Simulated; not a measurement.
# Al3Au: which structure is lowest

2 trial structures of Al3Au are relaxed, then compared.

Program: an electronic-structure code. Level of theory: DFT PBE, scalar-relativistic, plane waves, PAW. These are calculated values, not measurements.

## 1. The system as given

The structure is cubic, space group Fm-3m (No. 225). Conventional cell: a = 6.580 Å, b = 6.580 Å, c = 6.580 Å, α = 90.00°, β = 90.00°, γ = 90.00°. Al (site symmetry m-3m) has 8 Al at 2.85 Å as nearest neighbours. Al (site symmetry -43m) is surrounded by 4 Al at 2.85 Å and 4 Au at 2.85 Å. Au (site symmetry m-3m) is surrounded by 8 Al at 2.85 Å.

As a file:

```
Al Au
1.0
     0.00000    3.28987    3.28987
     3.28987    0.00000    3.28987
     3.28987    3.28987    0.00000
Al Au
3 1
Direct
  0.50000 0.50000 0.50000
  0.25000 0.25000 0.25000
  0.75000 0.75000 0.75000
  0.00000 0.00000 0.00000
```

This is candidate A: BiF3 (D0_3) type (Fm-3m, No. 225).

## 2. Probe: one point at the start (candidate A)

The input, input.yaml:

```yaml
crystal:
  lattice:
    - [0.0, 3.2898741449, 3.2898741449]
    - [3.2898741449, 0.0, 3.2898741449]
    - [3.2898741449, 3.2898741449, 0.0]
  atoms:
    - { symbol: Al, position: [0.5, 0.5, 0.5] }
    - { symbol: Al, position: [0.25, 0.25, 0.25] }
    - { symbol: Al, position: [0.75, 0.75, 0.75] }
    - { symbol: Au, position: [0.0, 0.0, 0.0] }
basis:
  ecutwfc: 420
kpoints:
  mp_grid: { grid: [6, 6, 6] }
hamiltonian:
  xc: pbe
scf:
  occupations: { method: gaussian, width: 0.1 }
  lower_state_search: "off"
output:
  forces: true
  stress: true
  eigenvalues: true
```

The run is started by

```
> dft run input.yaml --threads 1 --pin off --max-ram 2560MiB --backend cpu --events-out ev --progress --plain --runs-dir out
```

What it wrote (excerpt; [...] marks lines left out):

```text
[...]
SCF converged after 6 iterations
Free energy (F): -14761.787036 eV
[...]
E sigma→0 (E₀):  -14761.778488 eV
Entropy (-TS):   -0.017096 eV (-4.274 meV/atom)
Fermi energy:    10.632768 eV
[...]
--- Forces (eV/Å), atoms counted from 1 ---
  atom   1  Al     0.00000000    -0.00000000     0.00000000
  atom   2  Al     0.00000000     0.00000000    -0.00000000
  atom   3  Al     0.00000000    -0.00000000    -0.00000000
  atom   4  Au    -0.00000000     0.00000000    -0.00000000
[...]
--- Stress (GPa, compression-positive) ---
       -2.650514      -0.000000      -0.000000
       -0.000000      -2.650514       0.000000
        0.000000       0.000000      -2.650514
  P = ⅓ Tr σ = -2.6505 GPa (-26.505 kbar)
--- Band table (eV; the first three rows and the last of 16) ---
  k-point 0: bands = ["-95.8434", "-47.2508", "-47.2508", "-47.2508", "-0.0753", "4.8965", "4.8965", "4.8965", "5.5460", "5.5460", "10.2966", "10.3204", "10.3204", "10.3204", "11.3334", "11.9431", "11.9431", "11.9431"]
[...]
```

Wall time 2.6 s (1 thread of Arm Neoverse N1, shared host); peak memory 0.3 GiB.

Read-out: pressure -2.7 GPa, largest force 0.00 eV/Å, gap on this mesh none (metal). By this gap the next run takes a mesh of 12×12×12.

## 3. Relaxing cell and atoms (candidate A)

input.yaml, as its differences from that of step 2:

```diff
@@ -13,3 +13,3 @@
 kpoints:
-  mp_grid: { grid: [6, 6, 6] }
+  mp_grid: { grid: [12, 12, 12] }
 hamiltonian:
@@ -18,3 +18,2 @@
   occupations: { method: gaussian, width: 0.1 }
-  lower_state_search: "off"
 output:
@@ -23 +22,6 @@
   eigenvalues: true
+relax:
+  adjacent_minimum: "off"
+  f_tol: 0.01
+  max_steps: 80
+  cell: { stress_tol: 0.05 }
```

The run is started by

```
> dft run input.yaml --threads 1 --pin off --max-ram 2560MiB --backend cpu --events-out ev --progress --plain --runs-dir out
```

What it wrote:

```text
Warning: RAYON_NUM_THREADS=1 ignored (pool sized by the plan → 1); use --threads N
Engine: dft, aarch64-unknown-linux-gnu
Pseudopotentials: kind: paw
Pseudopotential: Al, paw, valence charge 3, recommended cutoff 420 eV (normal), Al.paw
Pseudopotential: Au, paw, valence charge 19, recommended cutoff 420 eV (normal), Au.paw
Functional definition: PBE
  parameter kappa = 0.804
  parameter beta = 0.06672455060314922
  exchange = pbe_x(kappa = kappa, mu = beta*pi^2/3)
  correlation = pbe_c(beta = beta)
Crystal: 4 atoms, lattice volume = 71.214 Å³
Basis set: ecut = 420 eV, 1411 PW (Γ), exchange–correlation on 64×64×64 points (8 copies of the dense FFT grid, shifted against one another)
Bands: 18, of which v1, the nominal top of the filled ones, is band 14 counted from 1 (13 counted from 0)
Symmetry: 48 space group operations
Space group: Fm-3m (ITA 225), of the structure as read, at distance tolerance 4.1e-5 Å
k-points: 72 of 1728
Non-local potential: Al, projectors of the file, l = 0: 2, l = 1: 2, l = 2: 1
Non-local potential: Au, projectors of the file, l = 0: 3, l = 1: 2, l = 2: 2, l = 3: 1
PAW form: soft (Blöchl's): semilocal exchange-correlation on the pseudo side does not see the compensation charge
PAW one-centre angular grid: Al, 110 points (default); XC on 64 Gauss nodes
PAW one-centre angular grid: Au, 590 points (default); XC on 64 Gauss nodes
Initial density: superposition of atomic densities (neutral atoms: chi_scale 0, normalization atom), corrected by the library's trained network
Initial wavefunctions: pseudopotential atomic-orbital guess
Functional: x = pbe(κ = 0.804, μ = 0.2195149727645171), c = pbe(β = 0.06672455060314922)
SCF iter   1: F=—  HF=-14761.867673 eV  |F-HF|=—  |Δ(HF+E_count)|=         —  Δρ=2.27e-3  dr2=6.10e-3  ethr=1.77e-3  ⟨swp⟩=5.5  Hψ=6555  notcnv=0
preconditioner: auto → Kerker (q_TF=auto, 2.335 Å⁻¹)  [metal: Δε(μ)=0.046 eV  Ē_g=7.019 eV  σ=0.100 eV  W_gap=0.25  n_scr=14 (ndim 8)  ℏωp=19.7 eV  f_vac=0.000  D(μ)=1.66/eV (n_scr^D=14)]
SCF iter   2: F=—  HF=-14761.867321 eV  |F-HF|=—  |Δ(HF+E_count)|=   3.52e-4  Δρ=1.12e-3  dr2=1.05e-3  ethr=2.18e-5  ⟨swp⟩=1.8  Hψ=2265  notcnv=0
SCF iter   3: F=—  HF=-14761.867317 eV  |F-HF|=—  |Δ(HF+E_count)|=   3.88e-6  Δρ=5.22e-4  dr2=2.54e-4  ethr=3.75e-6  ⟨swp⟩=1.1  Hψ=1341  notcnv=0
SCF iter   4: F=—  HF=-14761.867294 eV  |F-HF|=—  |Δ(HF+E_count)|=   2.30e-5  Δρ=6.08e-5  dr2=2.09e-6  ethr=9.07e-7  ⟨swp⟩=2.5  Hψ=1961  notcnv=0
SCF iter   5: F=—  HF=-14761.867356 eV  |F-HF|=—  |Δ(HF+E_count)|=   6.19e-5  Δρ=1.36e-5  dr2=1.66e-7  ethr=7.48e-9  ⟨swp⟩=2.6  Hψ=2294  notcnv=0
SCF iter   6: F=-14761.867356 eV  HF=-14761.867356 eV  |F-HF|=9.99e-10  |Δ(HF+E_count)|=   3.03e-8  Δρ=1.86e-6  dr2=2.41e-9  ethr=3.57e-10  ⟨swp⟩=4.9  Hψ=4943  notcnv=0
SCF 1 converged in 6 iterations: F = -14761.867356 eV  dr2 = 2.41e-9
relax step   1: F+E_penalty+E_count = -14761.86735619 eV  Δ(F+E_penalty+E_count) = +0.000e0 eV  max|allowed force component| = 1.388e-17 eV/Å  Δτ_max = 0.0000 Å  P = -2.304 GPa  Ω = 71.214 Å³  (6 SCF iters, dr2 threshold 1.00e-7 eV, accepted)
Crystal: 4 atoms, lattice volume = 67.654 Å³
Basis set: ecut = 420 eV, 1363 PW (Γ), exchange–correlation on 64×64×64 points (8 copies of the dense FFT grid, shifted against one another)
Initial density: handed on by an earlier stage of this run
Initial wavefunctions: those handed on with the density
iter 1 solved again at ethr=2.65e-4 eV; its pass at ethr=3.10e-3 eV (dr2=7.43e-2 eV) is discarded
SCF iter   1: F=—  HF=-14761.894523 eV  |F-HF|=—  |Δ(HF+E_count)|=         —  Δρ=7.57e-3  dr2=7.58e-2  ethr=2.65e-4  ⟨swp⟩=1.0  Hψ=7512  notcnv=0
preconditioner: auto → Kerker (q_TF=auto, 2.355 Å⁻¹)  [metal: Δε(μ)=0.018 eV  Ē_g=7.171 eV  σ=0.100 eV  W_gap=0.10  n_scr=14 (ndim 8)  ℏωp=20.2 eV  f_vac=0.000  D(μ)=1.86/eV (n_scr^D=14)]
SCF iter   2: F=—  HF=-14761.877817 eV  |F-HF|=—  |Δ(HF+E_count)|=   1.67e-2  Δρ=2.43e-3  dr2=5.00e-3  ethr=2.65e-4  ⟨swp⟩=2.6  Hψ=1882  notcnv=0
SCF iter   3: F=—  HF=-14761.876599 eV  |F-HF|=—  |Δ(HF+E_count)|=   1.22e-3  Δρ=1.18e-3  dr2=9.41e-4  ethr=1.78e-5  ⟨swp⟩=1.9  Hψ=1904  notcnv=0
SCF iter   4: F=—  HF=-14761.876347 eV  |F-HF|=—  |Δ(HF+E_count)|=   2.52e-4  Δρ=1.48e-4  dr2=1.32e-5  ethr=3.36e-6  ⟨swp⟩=2.1  Hψ=2272  notcnv=0
SCF iter   5: F=—  HF=-14761.876417 eV  |F-HF|=—  |Δ(HF+E_count)|=   6.96e-5  Δρ=2.91e-5  dr2=5.40e-7  ethr=4.71e-8  ⟨swp⟩=2.8  Hψ=2006  notcnv=0
SCF iter   6: F=-14761.876416 eV  HF=-14761.876416 eV  |F-HF|=1.66e-9  |Δ(HF+E_count)|=   9.36e-8  Δρ=3.43e-6  dr2=6.33e-9  ethr=1.43e-9  ⟨swp⟩=5.4  Hψ=5950  notcnv=0
SCF 2 converged in 6 iterations: F = -14761.876416 eV  dr2 = 6.33e-9
relax step   2: F+E_penalty+E_count = -14761.87641649 eV  Δ(F+E_penalty+E_count) = -9.060e-3 eV  max|allowed force component| = 9.136e-17 eV/Å  Δτ_max = 0.0000 Å  P = +1.790 GPa  Ω = 67.654 Å³  energy of the carried Pulay correction = +1.263e-3 eV  (6 SCF iters, dr2 threshold 4.00e-7 eV, accepted)
Crystal: 4 atoms, lattice volume = 69.166 Å³
iter 1 solved again at ethr=4.81e-5 eV; its pass at ethr=3.10e-3 eV (dr2=1.35e-2 eV) is discarded
SCF iter   1: F=—  HF=-14761.887209 eV  |F-HF|=—  |Δ(HF+E_count)|=         —  Δρ=3.24e-3  dr2=1.44e-2  ethr=4.81e-5  ⟨swp⟩=1.0  Hψ=7319  notcnv=0
preconditioner: auto → Kerker (q_TF=auto, 2.347 Å⁻¹)  [metal: Δε(μ)=0.015 eV  Ē_g=7.193 eV  σ=0.100 eV  W_gap=0.08  n_scr=14 (ndim 8)  ℏωp=20.0 eV  f_vac=0.000  D(μ)=1.85/eV (n_scr^D=14)]
SCF iter   2: F=—  HF=-14761.883993 eV  |F-HF|=—  |Δ(HF+E_count)|=   3.22e-3  Δρ=1.09e-3  dr2=1.08e-3  ethr=4.81e-5  ⟨swp⟩=2.7  Hψ=1946  notcnv=0
SCF iter   3: F=—  HF=-14761.883712 eV  |F-HF|=—  |Δ(HF+E_count)|=   2.82e-4  Δρ=5.08e-4  dr2=1.88e-4  ethr=3.87e-6  ⟨swp⟩=1.9  Hψ=1931  notcnv=0
SCF iter   4: F=—  HF=-14761.883732 eV  |F-HF|=—  |Δ(HF+E_count)|=   2.06e-5  Δρ=7.60e-5  dr2=3.43e-6  ethr=6.72e-7  ⟨swp⟩=2.1  Hψ=2282  notcnv=0
SCF iter   5: F=-14761.883731 eV  HF=-14761.883731 eV  |F-HF|=2.57e-7  |Δ(HF+E_count)|=   7.86e-7  Δρ=2.05e-5  dr2=3.21e-7  ethr=1.43e-9  ⟨swp⟩=5.9  Hψ=6255  notcnv=0
SCF 3 converged in 5 iterations: F = -14761.883731 eV  dr2 = 3.21e-7
relax step   3: F+E_penalty+E_count = -14761.88373110 eV  Δ(F+E_penalty+E_count) = -7.315e-3 eV  max|allowed force component| = 3.874e-17 eV/Å  Δτ_max = 0.0000 Å  P = -0.087 GPa  Ω = 69.166 Å³  energy of the carried Pulay correction = +7.192e-4 eV  (5 SCF iters, dr2 threshold 4.00e-7 eV, accepted)
Crystal: 4 atoms, lattice volume = 69.094 Å³
iter 1 solved again at ethr=6.96e-8 eV; its pass at ethr=3.10e-3 eV (dr2=1.95e-5 eV) is discarded
SCF iter   1: F=—  HF=-14761.883712 eV  |F-HF|=—  |Δ(HF+E_count)|=         —  Δρ=1.38e-4  dr2=2.59e-5  ethr=6.96e-8  ⟨swp⟩=2.2  Hψ=7135  notcnv=0
preconditioner: auto → Kerker (q_TF=auto, 2.347 Å⁻¹)  [metal: Δε(μ)=0.003 eV  Ē_g=7.153 eV  σ=0.100 eV  W_gap=0.02  n_scr=14 (ndim 8)  ℏωp=20.0 eV  f_vac=0.000  D(μ)=1.84/eV (n_scr^D=14)]
SCF iter   2: F=—  HF=-14761.883781 eV  |F-HF|=—  |Δ(HF+E_count)|=   6.86e-5  Δρ=5.08e-5  dr2=2.02e-6  ethr=6.96e-8  ⟨swp⟩=2.3  Hψ=1867  notcnv=0
SCF iter   3: F=—  HF=-14761.883777 eV  |F-HF|=—  |Δ(HF+E_count)|=   4.28e-6  Δρ=2.24e-5  dr2=3.50e-7  ethr=7.22e-9  ⟨swp⟩=2.0  Hψ=2278  notcnv=0
SCF iter   4: F=-14761.883777 eV  HF=-14761.883777 eV  |F-HF|=3.28e-9  |Δ(HF+E_count)|=   8.01e-8  Δρ=3.46e-6  dr2=6.72e-9  ethr=6.72e-11  ⟨swp⟩=3.1  Hψ=5676  notcnv=0
SCF 4 converged in 4 iterations: F = -14761.883777 eV  dr2 = 6.72e-9
relax step   4: F+E_penalty+E_count = -14761.88377673 eV  Δ(F+E_penalty+E_count) = -4.563e-5 eV  max|allowed force component| = 7.806e-17 eV/Å  Δτ_max = 0.0000 Å  P = -0.003 GPa  Ω = 69.094 Å³  energy of the carried Pulay correction = +7.446e-4 eV  (4 SCF iters, dr2 threshold 1.88e-8 eV, accepted)
Initial wavefunctions: pseudopotential atomic-orbital guess (no wavefunctions were taken with the density)
iter 1 solved again at ethr=2.93e-8 eV; its pass at ethr=3.10e-3 eV (dr2=8.22e-6 eV) is discarded
SCF iter   1: F=—  HF=-14761.883038 eV  |F-HF|=—  |Δ(HF+E_count)|=         —  Δρ=4.38e-5  dr2=2.30e-7  ethr=2.93e-8  ⟨swp⟩=3.1  Hψ=10086  notcnv=0
preconditioner: auto → Kerker (q_TF=auto, 2.347 Å⁻¹)  [metal: Δε(μ)=0.002 eV  Ē_g=7.155 eV  σ=0.100 eV  W_gap=0.01  n_scr=14 (ndim 8)  ℏωp=20.0 eV  f_vac=0.000  D(μ)=1.84/eV (n_scr^D=14)]
SCF iter   2: F=—  HF=-14761.883105 eV  |F-HF|=—  |Δ(HF+E_count)|=   6.72e-5  Δρ=2.20e-5  dr2=5.54e-8  ethr=8.21e-10  ⟨swp⟩=2.0  Hψ=2307  notcnv=0
SCF iter   3: F=—  HF=-14761.883105 eV  |F-HF|=—  |Δ(HF+E_count)|=   1.06e-7  Δρ=4.84e-6  dr2=2.96e-9  ethr=1.98e-10  ⟨swp⟩=3.0  Hψ=2497  notcnv=0
SCF iter   4: F=—  HF=-14761.883105 eV  |F-HF|=—  |Δ(HF+E_count)|=   6.48e-9  Δρ=5.88e-7  dr2=1.51e-10  ethr=1.06e-11  ⟨swp⟩=2.0  Hψ=2293  notcnv=0
SCF iter   5: F=-14761.883105 eV  HF=-14761.883105 eV  |F-HF|=7.28e-12  |Δ(HF+E_count)|=  8.19e-11  Δρ=9.66e-8  dr2=1.21e-11  ethr=1.00e-12  ⟨swp⟩=4.1  Hψ=4572  notcnv=0
SCF 5 converged in 5 iterations: F = -14761.883105 eV  dr2 = 1.21e-11
relax step   5: F+E_penalty+E_count = -14761.88310513 eV  Δ(F+E_penalty+E_count) = +6.716e-4 eV  max|allowed force component| = 8.500e-17 eV/Å  Δτ_max = 0.0000 Å  P = -0.014 GPa  Ω = 69.094 Å³  stress off target by 1.36e-2 GPa  SCF on the basis re-selected at this cell (its energy is not comparable with the rows above)  (5 SCF iters)
basis re-selected at this cell: Δ(F+E_penalty+E_count) = +6.716e-4 eV, ΔP = -0.010 GPa vs the last step (what re-selecting the basis moved, of the pressure what is left beyond the Pulay correction that the steps carried, after the strain that the cell walked since its last selection, with what the two solves' SCF thresholds leave and, on support functions, any second-order correction that the steps lacked; it is no measure of the basis error at this ecutwfc). This SCF's stress stands 1.36e-2 GPa from its target on what of the cell is left free (relax.cell.stress_tol is 5.00e-2 GPa) and its largest allowed force component is 8.50e-17 eV/Å (relax.f_tol is 1.00e-2 eV/Å): within both
SCF converged after 5 iterations
Free energy (F): -14761.883105 eV
Harris-Foulkes:  -14761.883105 eV  (|F-HF|=7.28e-12)
Internal energy: -14761.873902 eV  (E = F + TS)
E sigma→0 (E₀):  -14761.878503 eV
Entropy (-TS):   -0.009204 eV (-2.301 meV/atom)
Fermi energy:    11.037313 eV
--- Per-component energies (eV) ---
  E_band       = -349.220336
  E_kinetic    = 669.359315
  E_local      = -3052.763975  (includes V_loc(G=0)·N_el)
  E_nonlocal   = 103.147855
  E_hartree    = 1331.627616
  E_xc         = -347.054906
  E_vxc        = -361.885755  (∫ρ·V_xc dr)
  E_paw        = -11106.908844  (= ΣΔE_a)
  E_vpaw       = -370.334661  (= ΣTr[D̂ρ^β])
  E_aug_tail   = 0.001415  (compensation charges beyond the density's cutoff)
  E_ewald      = -2359.282378
  E_smearing   = -0.009204  (= −TS)
  E_closure    = 0.000000  (closes the sum)
  Σ components = -14761.883105   (vs F -14761.883105, Δ=0.00e0)
--- Forces (eV/Å), atoms counted from 1 ---
  atom   1  Al    -0.00000000     0.00000000     0.00000000
  atom   2  Al     0.00000000    -0.00000000     0.00000000
  atom   3  Al     0.00000000     0.00000000     0.00000000
  atom   4  Au     0.00000000    -0.00000000     0.00000000
  max |Σ_I F_I| component: 2.78e-17 eV/Å
--- Stress (GPa, compression-positive) ---
       -0.013566      -0.000000      -0.000000
       -0.000000      -0.013566      -0.000000
        0.000000      -0.000000      -0.013566
  P = ⅓ Tr σ = -0.0136 GPa (-0.136 kbar)
--- Band table (eV; the first three rows and the last of 72) ---
  k-point 0: bands = ["-95.5232", "-46.9320", "-46.9320", "-46.9320", "0.1259", "5.1669", "5.1669", "5.1669", "5.8366", "5.8366", "10.6866", "10.6866", "10.6866", "10.8755", "11.8998", "12.4185", "12.4185", "12.4185"]
  k-point 1: bands = ["-95.5232", "-46.9320", "-46.9320", "-46.9320", "0.2036", "5.1123", "5.1850", "5.1850", "5.8202", "5.8202", "9.7944", "10.6511", "10.6511", "10.8101", "12.2581", "12.4693", "12.4693", "12.7817"]
  k-point 2: bands = ["-95.5232", "-46.9321", "-46.9320", "-46.9320", "0.4353", "4.9499", "5.2276", "5.2276", "5.7875", "5.7875", "8.5153", "10.5663", "10.5663", "10.6457", "12.3265", "12.3265", "12.4714", "12.9476"]
  k-point 71: bands = ["-95.5232", "-46.9322", "-46.9322", "-46.9321", "3.8040", "4.0851", "4.0851", "4.6342", "5.8717", "6.0812", "6.3833", "6.3833", "7.1641", "12.3056", "12.3845", "12.3845", "12.4184", "16.4014"]
--- Relaxed structure (4 steps of the walk, 4 accepted, 1 SCFs on fresh bases) ---
  F+E_penalty+E_count = -14761.88310513 eV   max|allowed force component| = 8.500e-17 eV/Å   (the final SCF, on the basis selected at the relaxed cell)
  cell:  # Å, volume = 69.0945 Å³
    - [2.458118929932053e-34, 3.2569001695236794, 3.2569001695236794]
    - [3.2569001695236794, -2.24116754259392e-34, 3.2569001695236794]
    - [3.2569001695236794, 3.2569001695236794, 4.189749269236414e-34]
  atoms:
    - { symbol: Al, position: [0.5000000000000001, 0.5000000000000001, 0.5000000000000001] }
    - { symbol: Al, position: [0.25000000000000006, 0.25000000000000006, 0.25000000000000006] }
    - { symbol: Al, position: [0.75, 0.75, 0.75] }
    - { symbol: Au, position: [8.810804168777044e-34, -6.1269061702033105e-34, -5.8465870878473055e-34] }
```

Wall time 51 s (1 thread of Arm Neoverse N1, shared host); peak memory 0.38 GiB.

Relaxation path:

```
step  energy from step 1 (eV/cell)  largest force component (eV/Å)  pressure (GPa)  volume (Å³)
   1                        0.0000                          0.0000           -2.30        71.21
   2                       -0.0091                          0.0000            1.79        67.65
   3                       -0.0164                          0.0000           -0.09        69.17
   4                       -0.0164                          0.0000            0.00        69.09
   5                       -0.0157                          0.0000           -0.01        69.09
```

Step 1 is the start. Step 5 repeats the geometry before it on a plane-wave basis chosen anew for that cell, so its energy need not be comparable with the rows above.

Lengths and angles in the start's conventional setting:

|  | before | after | change |
| --- | --- | --- | --- |
| a (Å) | 6.580 | 6.514 | -1.0 % |
| b (Å) | 6.580 | 6.514 | -1.0 % |
| c (Å) | 6.580 | 6.514 | -1.0 % |
| volume (Å³/atom) | 17.80 | 17.27 | -3.0 % |
| shortest distance (Å) | 2.849 | 2.821 | -1.0 % |
| space group (0.01 Å) | Fm-3m | Fm-3m | same |

Forces and stress were held to the start's 48 operations: a distortion of lower symmetry was not tested.

## 4. Changing settings: occupations.method tetrahedron, width left out

input.yaml, as its differences from that of step 3:

```diff
@@ -17,7 +17,7 @@
 scf:
-  occupations: { method: gaussian, width: 0.1 }
+  occupations: { method: tetrahedron }
 output:
   forces: true
+  eigenvalues: true
   stress: true
-  eigenvalues: true
 relax:
```

The run is started by

```
> dft run input.yaml --threads 1 --pin off --max-ram 2560MiB --backend cpu --events-out ev --progress --plain --runs-dir out
```

What it wrote (excerpt; [...] marks lines left out):

```text
Warning: relax: with tetrahedron occupations the Hellmann–Feynman forces and the energy need not agree along the walk (scf.occupations.method in the input reference, under Limitations); prefer a smearing scheme for the relaxation and re-run the relaxed geometry with tetrahedron [...]
Warning: output.forces, output.stress, relax.cell or npt_langevin: where a Kohn–Sham band that disperses or a degenerate level is filled in part under the method tetrahedron, the forces or the stress that this run publishes need not agree with its energy (scf.occupations.method in the [...]
Warning: RAYON_NUM_THREADS=1 ignored (pool sized by the plan → 1); use --threads N
[...]
Pseudopotentials: kind: paw
[...]
--- Relaxed structure (4 steps of the walk, 4 accepted, 1 SCFs on fresh bases) ---
  F+E_penalty+E_count = -14761.88477327 eV   max|allowed force component| = 2.660e-17 eV/Å   (the final SCF, on the basis selected at the relaxed cell)
  cell:  # Å, volume = 68.9475 Å³
    - [3.566760423026913e-34, 3.254589711430947, 3.254589711430947]
    - [3.254589711430947, -3.8215290246716956e-35, 3.254589711430947]
    - [3.254589711430947, 3.254589711430947, -1.4012273090462876e-34]
  atoms:
    - { symbol: Al, position: [0.5, 0.5, 0.5] }
    - { symbol: Al, position: [0.25, 0.25, 0.25] }
    - { symbol: Al, position: [0.75, 0.75, 0.75] }
    - { symbol: Au, position: [3.2553506486179675e-34, -7.024556093682547e-34, 9.855950332734555e-35] }
```

It took 49 s on 1 thread of Arm Neoverse N1, shared host; peak memory 0.38 GiB.

```
    run     ending        energy change  pressure (GPa)  gap (eV)  force (eV/Å)  cycles  time
 step 3  converged                    0             0.0      0.00          0.00       -  51 s
variant  converged  -1.6 meV/atom (σ→0)             0.0      0.00          0.00      35  49 s
```

Changing the smearing moves the energy by -1.6 meV/atom (σ→0 values), and the final volume goes from 69.09 to 68.95 Å³.

## 5. Reference for the rattle test (candidate A)

The input, input.yaml:

```yaml
crystal:
  lattice:
    - [0.0, 3.2569001695, 3.2569001695]
    - [3.2569001695, 3.2569001695, 0.0]
    - [-3.2569001695, 6.513800339, -3.2569001695]
  atoms:
    - { symbol: Al, position: [0.75, 0.75, 0.75] }
    - { symbol: Al, position: [0.25, 0.25, 0.25] }
    - { symbol: Al, position: [0.375, 0.375, 0.875] }
    - { symbol: Al, position: [0.875, 0.875, 0.375] }
    - { symbol: Al, position: [0.125, 0.125, 0.625] }
    - { symbol: Al, position: [0.625, 0.625, 0.125] }
    - { symbol: Au, position: [0.5, 0.5, 0.5] }
    - { symbol: Au, position: [0.0, 0.0, 0.0] }
basis:
  ecutwfc: 420
kpoints:
  mp_grid: { grid: [6, 6, 6] }
hamiltonian:
  xc: pbe
scf:
  occupations: { method: gaussian, width: 0.1 }
output:
  forces: true
  stress: true
  eigenvalues: true
```

The run is started by

```
> dft run input.yaml --threads 1 --pin off --max-ram 2560MiB --backend cpu --events-out ev --progress --plain --runs-dir out
```

What it wrote (excerpt; [...] marks lines left out):

```text
Warning: RAYON_NUM_THREADS=1 ignored (pool sized by the plan → 1); use --threads N
[...]
Pseudopotentials: kind: paw
Pseudopotential: Al, paw, valence charge 3, recommended cutoff 420 eV (normal), Al.paw
Pseudopotential: Au, paw, valence charge 19, recommended cutoff 420 eV (normal), Au.paw
Functional definition: PBE
[...]
Crystal: 8 atoms, lattice volume = 138.189 Å³
[...]
  atom   5  Al    -0.00025428     0.00025428    -0.00025428
  atom   6  Al    -0.00025428     0.00025428    -0.00025428
  atom   7  Au    -0.00000000    -0.00000000     0.00000000
  atom   8  Au    -0.00000000     0.00000000     0.00000000
[...]
--- Stress (GPa, compression-positive) ---
       -0.166723      -0.934335       0.934335
       -0.934335      -0.166723      -0.934335
        0.934335      -0.934335      -0.166723
  P = ⅓ Tr σ = -0.1667 GPa (-1.667 kbar)
--- Band table (eV; the first three rows and the last of 32) ---
[...]
```

Wall time 17 s (1 thread of Arm Neoverse N1, shared host); peak memory 0.42 GiB.

The cell is 2 times the relaxed one, so that distortions of longer period can show.

(Continued in part 2 of 4.)
